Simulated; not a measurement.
**ZrTi9Ni10Sn10: levels at named points**

Aim: the gap, band edges and levels at named points of ZrTi9Ni10Sn10.

Computed with an electronic-structure code (DFT PBEsol, scalar-relativistic, plane waves, PAW, unless a step's input says otherwise).

That is the level of the relaxation; later steps name their own.

## (1) The structure to begin with

It takes space group Cm (No. 8, monoclinic). Conventional cell: a = 7.260 Å, b = 20.957 Å, c = 7.260 Å, α = 90.00°, β = 109.47°, γ = 90.00°. Around Zr (site symmetry m) lie 4 Ni at 2.57 Å. Ti (site symmetry 1) is surrounded by 4 Ni at 2.57 Å. Around Ti (site symmetry m) lie 4 Ni at 2.57 Å. Around Ni (site symmetry m) lie 1 Zr at 2.57 Å and 3 Ti at 2.57 Å and 4 Sn at 2.57 Å. Ni (site symmetry 1) has 4 Ti at 2.57 Å and 4 Sn at 2.57 Å in its first shell of neighbours. Only part of the 18 independent sites is listed.

As a file:

```xyz
30
Lattice="-2.9637 5.9275 -2.9637 2.9637 5.9275 2.9637 5.9275 2.9637 -8.8912" Properties=species:S:1:pos:R:3 pbc="T T T"
Zr    2.9637    5.9275   -8.8912
Ti    2.9637    2.9637   -5.9275
Ti    5.9275    5.9275   -5.9275
Ti    0.0000    5.9275   -5.9275
Ti    2.9637    8.8912   -5.9275
Ti    0.0000    2.9637   -2.9637
Ti    2.9637    5.9275   -2.9637
Ti    0.0000    0.0000    0.0000
Ti    0.0000    8.8912   -2.9637
Ti    0.0000    5.9275    0.0000
Ni    4.4456    7.4094   -7.4094
Ni    4.4456    4.4456   -4.4456
Ni    4.4456   13.3369   -7.4094
Ni    1.4819    7.4094   -4.4456
Ni    4.4456   10.3731   -4.4456
Ni    1.4819    4.4456   -1.4819
Ni    4.4456    7.4094   -1.4819
Ni   -1.4819    7.4094   -1.4819
Ni    1.4819   10.3731   -1.4819
Ni    1.4819    7.4094    1.4819
Sn    5.9275    8.8912   -5.9275
Sn    2.9637   11.8550   -5.9275
Sn    2.9637    8.8912   -8.8912
Sn    2.9637    8.8912   -2.9637
Sn    2.9637    5.9275   -5.9275
Sn    2.9637    5.9275    0.0000
Sn    2.9637    2.9637   -2.9637
Sn    0.0000    8.8912    0.0000
Sn    0.0000    5.9275   -2.9637
Sn    0.0000    2.9637    0.0000
```

## (2) A first look at the start

The input, input.yaml:

```yaml
crystal:
  lattice:
    - [-2.96374692, 5.92749384, -2.96374692]
    - [2.96374692, 5.92749384, 2.96374692]
    - [5.92749384, 2.96374692, -8.89124076]
  atoms:
    - { symbol: Zr, position: [0.6, 0.0, 0.8] }
    - { symbol: Ti, position: [0.2, 0.0, 0.6] }
    - { symbol: Ti, position: [0.1, 0.5, 0.8] }
    - { symbol: Ti, position: [0.8, 0.0, 0.4] }
    - { symbol: Ti, position: [0.7, 0.5, 0.6] }
    - { symbol: Ti, position: [0.4, 0.0, 0.2] }
    - { symbol: Ti, position: [0.3, 0.5, 0.4] }
    - { symbol: Ti, position: [0.0, 0.0, 0.0] }
    - { symbol: Ti, position: [0.9, 0.5, 0.2] }
    - { symbol: Ti, position: [0.5, 0.5, 0.0] }
    - { symbol: Ni, position: [0.475, 0.375, 0.8] }
    - { symbol: Ni, position: [0.075, 0.375, 0.6] }
    - { symbol: Ni, position: [0.975, 0.875, 0.8] }
    - { symbol: Ni, position: [0.675, 0.375, 0.4] }
    - { symbol: Ni, position: [0.575, 0.875, 0.6] }
    - { symbol: Ni, position: [0.275, 0.375, 0.2] }
    - { symbol: Ni, position: [0.175, 0.875, 0.4] }
    - { symbol: Ni, position: [0.875, 0.375, 0.0] }
    - { symbol: Ni, position: [0.775, 0.875, 0.2] }
    - { symbol: Ni, position: [0.375, 0.875, 0.0] }
    - { symbol: Sn, position: [0.35, 0.75, 0.8] }
    - { symbol: Sn, position: [0.95, 0.75, 0.6] }
    - { symbol: Sn, position: [0.85, 0.25, 0.8] }
    - { symbol: Sn, position: [0.55, 0.75, 0.4] }
    - { symbol: Sn, position: [0.45, 0.25, 0.6] }
    - { symbol: Sn, position: [0.15, 0.75, 0.2] }
    - { symbol: Sn, position: [0.05, 0.25, 0.4] }
    - { symbol: Sn, position: [0.75, 0.75, 0.0] }
    - { symbol: Sn, position: [0.65, 0.25, 0.2] }
    - { symbol: Sn, position: [0.25, 0.25, 0.0] }
basis:
  ecutwfc: 420
kpoints:
  mp_grid: { grid: [4, 4, 4] }
hamiltonian:
  xc: pbesol
scf:
  occupations: { method: gaussian, width: 0.1 }
output:
  forces: true
  stress: true
  eigenvalues: true
```

Launch:

```
$ dft run input.yaml --threads 8 --pin off --max-ram 22528MiB --backend cpu --events-out ev --progress --plain --runs-dir out
```

Log, cut to the lines that bear on the results:

```text
Warning: RAYON_NUM_THREADS=8 ignored (pool sized by the plan → 8); use --threads N
[...]
Pseudopotentials: kind: paw
Pseudopotential: Zr, paw, valence charge 12, recommended cutoff 420 eV (normal), Zr.paw
Pseudopotential: Ti, paw, valence charge 12, recommended cutoff 420 eV (normal), Ti.paw
Pseudopotential: Ni, paw, valence charge 18, recommended cutoff 420 eV (normal), Ni.paw
Pseudopotential: Sn, paw, valence charge 14, recommended cutoff 420 eV (normal), Sn.paw
Functional definition: PBEsol
[...]
Crystal: 30 atoms, lattice volume = 520.659 Å³
Basis set: ecut = 420 eV, 10149 PW (Γ), exchange–correlation on 100×100×150 points (8 copies of the dense FFT grid, shifted against one another)
[...]
Entropy (-TS):   -0.000037 eV (-0.001 meV/atom)
Fermi energy:    13.863318 eV
[...]
--- Forces (eV/Å), atoms counted from 1 ---
  atom   1  Zr    -0.00004874    -0.00454821    -0.00004874
  atom   2  Ti     0.01702029     0.00137609     0.00344492
  atom   3  Ti     0.00008465    -0.02182445     0.00008465
  atom   4  Ti     0.00217570     0.00894363    -0.00632430
  atom   5  Ti    -0.00424566     0.00193759    -0.01623023
  atom   6  Ti    -0.00632430     0.00894363     0.00217570
  atom   7  Ti     0.00607509     0.00080008    -0.00190210
  atom   8  Ti     0.00344492     0.00137609     0.01702029
[...]
--- Stress (GPa, compression-positive) ---
       -2.291534      -0.000055       0.001018
       -0.000055      -2.293466      -0.000055
        0.001018      -0.000055      -2.291534
  P = ⅓ Tr σ = -2.2922 GPa (-22.922 kbar)
--- Band table (eV; the first three rows and the last of 24) ---
[...]
```

It took 88 s on 8 threads of Intel Xeon at 2.50GHz (Skylake/Cascade Lake), shared host; peak memory 6 GiB.

Read-out: pressure -2.3 GPa, largest force 0.54 eV/Å, gap on this mesh 0.46 eV. The gap decides the next run's mesh: 6×6×6 points and a smearing of 0.02 eV.

[end of part 1 of 3]
